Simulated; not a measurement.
# C2H2 (acetylene): HF/STO-3G

Aim: the electronic atomisation energy of C2H2 (acetylene) at HF/STO-3G, from 3 runs. 

Program for the calculation: unnamed code.

40 further runs of the same task are left out: 7 that didn't finish, 33 set aside as unsound or not needed.

## Step 1: The structure to begin with

The species is C2H2 (4 atoms), meant as a singlet with charge 0. SMILES: `C#C`. The shape is that of a PBE0-D4/def2-TZVP optimisation.

Bond lengths: C1–C2 1.197 Å, C1–H3 1.065 Å, C2–H4 1.065 Å. Angles: C1–C2–H4 180.0°, C2–C1–H3 180.0°.

## Step 2: A single-point energy at HF/STO-3G

job.yaml reads:

```yaml
crystal:
  periodic: [false, false, false]
  atoms:
    - {symbol: C, position_ang: [0.155500, -0.542100, 0.200400]}
    - {symbol: C, position_ang: [-0.155500, 0.542100, -0.200400]}
    - {symbol: H, position_ang: [0.432200, -1.506500, 0.556900]}
    - {symbol: H, position_ang: [-0.432200, 1.506500, -0.556900]}
basis:
  gaussian:
    orbitals: STO-3G
total_charge: 0
hamiltonian:
  xc: hf
accuracy: high
```

The run is started by

```bash
$ dft run job.yaml --threads 1 --pin off --max-ram 2610MiB --events-out events.jsonl --progress --plain --runs-dir runs
```

Standard output:

```text
Warning: RAYON_NUM_THREADS=1 ignored (pool sized by the plan → 1); use --threads N
Functional definition: HF
  name "HF"
  exchange = exact_x
  correlation = 0
187 factors; integrals over basis functions are off by at most 2.2e-8 eV
mean field evaluation 1: about -2063.7119 eV, gradient 1.0e1 eV
mean field evaluation 2: about -2063.6974 eV, gradient 1.0e1 eV
mean field evaluation 4: about -2064.0912 eV, gradient 1.4e-1 eV
mean field evaluation 8: about -2064.0911 eV, gradient 4.3e-5 eV
mean field -2064.09109183 eV, -75.8539485335 hartree, gradient 1.8e-8 eV, S^2 0.000000; 0 other end points of the search recorded, 0 dependent functions left out
reference -2064.09109183 eV, -75.8539485335 hartree; 7, 7 occupied and 5, 5 virtual orbitals, 187 factors
Total energy: -2064.09109183 eV, -75.8539485335 hartree
```

Wall time 0.06 s (1 thread of Arm Neoverse V1, shared host).

## Step 3: The C atom

molecule.yaml reads:

```yaml
crystal:
  periodic: [false, false, false]
  atoms:
    - {symbol: C, position_ang: [0.000000, 0.000000, 0.000000]}
basis:
  gaussian: {orbitals: STO-3G}
magnetization: {spin_polarized: true, initial_magnetization: 2}
hamiltonian: {xc: hf}
accuracy: high
```

Run the same way, it converges to -37.19839 Eh (log not shown).

## Step 4: The H atom, same level

input.yaml reads:

```yaml
crystal:
  periodic: [false, false, false]
  atoms:
    - {symbol: H, position_ang: [0.000000, 0.000000, 0.000000]}
basis:
  gaussian:
    orbitals: STO-3G
accuracy: high
magnetization:
  spin_polarized: true
  initial_magnetization: 1
hamiltonian:
  xc: hf
```

Run the same way, it converges to -0.46658 Eh (log not shown).

## Step 5: What came out

At HF/STO-3G:

| quantity | value |
| --- | --- |
| molecule: total energy | -75.85395 Eh |
| C atom: total energy | -37.19839 Eh |
| C atom: ⟨S²⟩ | 2.000 |
| H atom: total energy | -0.46658 Eh |
| H atom: ⟨S²⟩ | 0.750 |
| electronic atomisation energy | 14.259 eV |

**Reading.** Taking the molecule apart into free atoms costs 14.26 eV (1376 kJ/mol), before zero-point energy and without spin-orbit coupling. Hartree–Fock lacks the correlation of the bonding pairs, which as a rule makes this value much too low; in minimal bases other errors can mask that. In a minimal basis such a difference can be off by several eV, whatever the method.
